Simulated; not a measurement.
# EuAg4Sb2: the cost of one run

Method: DFT PBE+U (U_eff = 6 eV on Eu 4f), scalar-relativistic, plane waves, PAW.

### Step 1. The system as given

It takes space group R-3m (No. 166, trigonal). Conventional cell: a = 4.770 Å, b = 4.770 Å, c = 25.017 Å, α = 90.00°, β = 90.00°, γ = 120.00°. Eu (site symmetry -3m) is surrounded by 6 Sb at 3.35 Å and 8 Ag at 3.57 to 3.73 Å. Around Ag (site symmetry 3m) lie 4 Sb at 2.86 to 3.22 Å and 6 Ag at 2.95 to 3.00 Å. Ag (site symmetry 3m) has 3 Sb at 2.82 Å and 3 Ag at 2.95 Å as nearest neighbours. Sb (site symmetry 3m) has 7 Ag at 2.82 to 3.22 Å as nearest neighbours.

Structure file:

```
CELL_PARAMETERS angstrom
2.38489 1.37692 8.33904
-2.38489 1.37692 8.33904
0.00000 -2.75384 8.33904
ATOMIC_POSITIONS crystal
Eu 0.00000 0.00000 0.00000
Ag 0.14282 0.14282 0.14282
Ag 0.85718 0.85718 0.85718
Ag 0.43376 0.43376 0.43376
Ag 0.56624 0.56624 0.56624
Sb 0.25704 0.25704 0.25704
Sb 0.74296 0.74296 0.74296
```

This cell comes from an earlier session at PBE+U (U_eff = 6 eV on Eu 4f): 23.472 Å³/atom at 0.02 GPa, on a 8×8×8 mesh.

### Step 2. Coarse mesh, to find the state of the open shells

input.yaml reads:

```yaml
crystal:
  lattice:
    - [2.3848923164, -1.3769182209, 16.6780718006]
    - [0.0, 2.7538364417, 16.6780718006]
    - [-2.3848923164, -1.3769182209, 16.6780718006]
  atoms:
    - { symbol: Eu, position: [0.0, 0.0, 0.0], spin: 7.0 }
    - { symbol: Ag, position: [0.0714102331, 0.0714102331, 0.0714102331] }
    - { symbol: Ag, position: [0.4285897669, 0.4285897669, 0.4285897669] }
    - { symbol: Ag, position: [0.2168813404, 0.2168813404, 0.2168813404] }
    - { symbol: Ag, position: [0.2831186596, 0.2831186596, 0.2831186596] }
    - { symbol: Sb, position: [0.1285179916, 0.1285179916, 0.1285179916] }
    - { symbol: Sb, position: [0.3714820084, 0.3714820084, 0.3714820084] }
    - { symbol: Eu, position: [0.5, 0.5, 0.5], spin: 7.0 }
    - { symbol: Ag, position: [0.5714102331, 0.5714102331, 0.5714102331] }
    - { symbol: Ag, position: [0.9285897669, 0.9285897669, 0.9285897669] }
    - { symbol: Ag, position: [0.7168813404, 0.7168813404, 0.7168813404] }
    - { symbol: Ag, position: [0.7831186596, 0.7831186596, 0.7831186596] }
    - { symbol: Sb, position: [0.6285179916, 0.6285179916, 0.6285179916] }
    - { symbol: Sb, position: [0.8714820084, 0.8714820084, 0.8714820084] }
basis:
  ecutwfc: 420
  ecutrho_ratio: 4
kpoints:
  mp_grid: { grid: [4, 4, 4] }
hamiltonian:
  xc: pbe
  hubbard: { sites: [{ species: Eu, l: f, u_eff: 6.0 }] }
scf:
  occupations: { method: gaussian, width: 0.05 }
output:
  forces: true
  stress: true
  eigenvalues: true
  populations: true
  hubbard: { sites: [{ species: Eu, l: f }] }
magnetization:
  spin_polarized: true
```

Launch:

```sh
$ dft run input.yaml --threads 8 --pin off --max-ram 22528MiB --backend cpu --events-out ev --progress --plain --runs-dir out
```

What time and memory should one allow on 8 threads of Arm Neoverse V1, shared host?

About 56 s, with a peak of 2.6 GiB.
